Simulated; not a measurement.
# TaBr4: one candidate of a structure search

Aim: relax a trial structure of TaBr4 and see where it ends.

Program: an electronic-structure code. Level of theory: DFT PBE, scalar-relativistic, plane waves, PAW. These are calculated values, not measurements.

2 further runs of the same task are left out: 1 that didn't finish, 1 set aside as unsound or not needed.

**1. The starting structure**

It takes space group P6/mmm (No. 191, hexagonal). Conventional cell: a = 5.127 Å, b = 5.127 Å, c = 8.203 Å, α = 90.00°, β = 90.00°, γ = 120.00°. Around Ta (site symmetry 6/mmm) lie 6 Br at 2.56 Å. Br (site symmetry 6/mmm) is surrounded by 2 Ta at 4.10 Å. Br (site symmetry mmm) has 2 Ta at 2.56 Å and 4 Br at 2.56 Å as nearest neighbours.

Structure file:

```xyz
5
Lattice="5.1274 0.0000 0.0000 -2.5637 4.4404 0.0000 0.0000 0.0000 8.2033" Properties=species:S:1:pos:R:3 pbc="T T T"
Ta    0.0000    0.0000    4.1017
Br    0.0000    0.0000    0.0000
Br    2.5637    0.0000    4.1017
Br   -1.2818    2.2202    4.1017
Br    1.2818    2.2202    4.1017
```

A structure generator made this guess: random cell by space group and Wyckoff sites (P6/mmm, No. 191). Its size is a rough estimate.

**2. The guess as it stands, on a coarse mesh**

Input file input.yaml:

```yaml
crystal:
  lattice:
    - [5.12735782, 0.0, 0.0]
    - [-2.56367891, 4.44042213, 0.0]
    - [0.0, 0.0, 8.20334742]
  atoms:
    - { symbol: Ta, position: [0.0, 0.0, 0.5] }
    - { symbol: Br, position: [0.0, 0.0, 0.0] }
    - { symbol: Br, position: [0.5, 0.0, 0.5] }
    - { symbol: Br, position: [0.0, 0.5, 0.5] }
    - { symbol: Br, position: [0.5, 0.5, 0.5] }
basis:
  ecutwfc: 420
kpoints:
  mp_grid: { grid: [6, 6, 2] }
hamiltonian:
  xc: pbe
scf:
  occupations: { method: gaussian, width: 0.1 }
  lower_state_search: "off"
output:
  forces: true
  stress: true
  eigenvalues: true
```

On the command line:

```
dft run input.yaml --threads 1 --pin off --max-ram 2560MiB --backend cpu --events-out ev --progress --plain --runs-dir out
```

Standard output, cut to the lines that bear on the results:

```text
Warning: RAYON_NUM_THREADS=1 ignored (pool sized by the plan → 1); use --threads N
[...]
Pseudopotentials: kind: paw
Pseudopotential: Ta, paw, valence charge 13, recommended cutoff 420 eV (normal), Ta.paw
Pseudopotential: Br, paw, valence charge 7, recommended cutoff 420 eV (normal), Br.paw
Functional definition: PBE
[...]
Crystal: 5 atoms, lattice volume = 186.771 Å³
Basis set: ecut = 420 eV, 3669 PW (Γ), exchange–correlation on 72×72×120 points (8 copies of the dense FFT grid, shifted against one another)
Bands: 26, of which v1, the nominal top of the filled ones, is band 21 counted from 1 (20 counted from 0)
Symmetry: 24 space group operations
Space group: P6/mmm (ITA 191), of the structure as read, at distance tolerance 5.7e-5 Å
[...]
SCF converged after 16 iterations
Free energy (F): -21057.030576 eV
[...]
E sigma→0 (E₀):  -21056.998140 eV
Entropy (-TS):   -0.064872 eV (-12.974 meV/atom)
Fermi energy:    2.972912 eV
[...]
--- Forces (eV/Å), atoms counted from 1 ---
  atom   1  Ta     0.00000000     0.00000000     0.00000000
  atom   2  Br     0.00000000    -0.00000000     0.00000000
  atom   3  Br     0.00000000    -0.00000000     0.00000000
  atom   4  Br     0.00000000     0.00000000     0.00000000
  atom   5  Br    -0.00000000    -0.00000000     0.00000000
[...]
--- Stress (GPa, compression-positive) ---
       23.914256       0.000000       0.000000
        0.000000      23.914256       0.000000
        0.000000       0.000000      -5.787188
  P = ⅓ Tr σ = 14.0138 GPa (140.138 kbar)
--- Band table (eV; the first three rows and the last of 14) ---
[... band rows left out ...]
[...]
```

Run time: 5.3 s. Hardware: 1 thread of Arm Neoverse V1, shared host; peak memory 0.4 GiB.

From the probe: pressure 14.0 GPa, largest force 0.00 eV/Å, gap on this mesh none (metal). A guess like this is first relaxed loosely on the coarse mesh.

**3. Spin check on a coarse mesh**

input.yaml: that of step 2 with these lines changed.

```diff
@@ -6,3 +6,3 @@
   atoms:
-    - { symbol: Ta, position: [0.0, 0.0, 0.5] }
+    - { symbol: Ta, position: [0.0, 0.0, 0.5], spin: 1.0 }
     - { symbol: Br, position: [0.0, 0.0, 0.0] }
@@ -24 +24,4 @@
   eigenvalues: true
+  populations: true
+magnetization:
+  spin_polarized: true
```

On the command line:

```
dft run input.yaml --threads 1 --pin off --max-ram 2560MiB --backend cpu --events-out ev --progress --plain --runs-dir out
```

Standard output, cut to the lines that bear on the results:

```text
[...]
SCF converged after 24 iterations
Magnetization: 2.3142 μB (21.6571 up, 19.3429 down)
Absolute magnetization: 2.8909 μB (∫|ρ↑−ρ↓|, with the PAW one-centre terms)
Spin contamination: 0.2265 ħ² per cell (⟨S²⟩ above its minimum at these occupations)
[...]
        0.000000      25.506304       0.000000
        0.000000       0.000000      -5.334245
  P = ⅓ Tr σ = 15.2261 GPa (152.261 kbar)
--- Band table (eV; the first three rows and the last of 28) ---
[... band rows left out ...]
[...]
--- Löwdin populations: 5 sites ---
  site symbol       q [e]    m [muB]
     0     Ta     12.6387     2.3991
     1     Br      7.4839    -0.2719
     2     Br      6.8220     0.0274
     3     Br      6.8220     0.0274
     4     Br      6.8220     0.0274
  spilling = 0.010039 (of n_electrons = 41.000000)
```

It took 16 s on 1 thread of Arm Neoverse V1, shared host; peak memory 0.46 GiB.

By site:

| atom | moment in the atom's sphere (μB) | Löwdin electrons |
| --- | --- | --- |
| Ta1 | 1.36 | 12.64 |
| Br2 | -0.25 | 7.48 |
| Br3 | 0.03 | 6.82 |
| Br4 | 0.03 | 6.82 |
| Br5 | 0.03 | 6.82 |

The Löwdin counts miss 0.41 of the 41 electrons, which the atomic orbitals do not span, so they are no charges.

The same cell is solved with trial moments on Ta. The largest site moment that stays is 1.36 μB and the cell's total 2.31 μB. The workflow keeps spin only above 0.25 μB on a site, so spin is kept from here on.

[end of part 1 of 4]
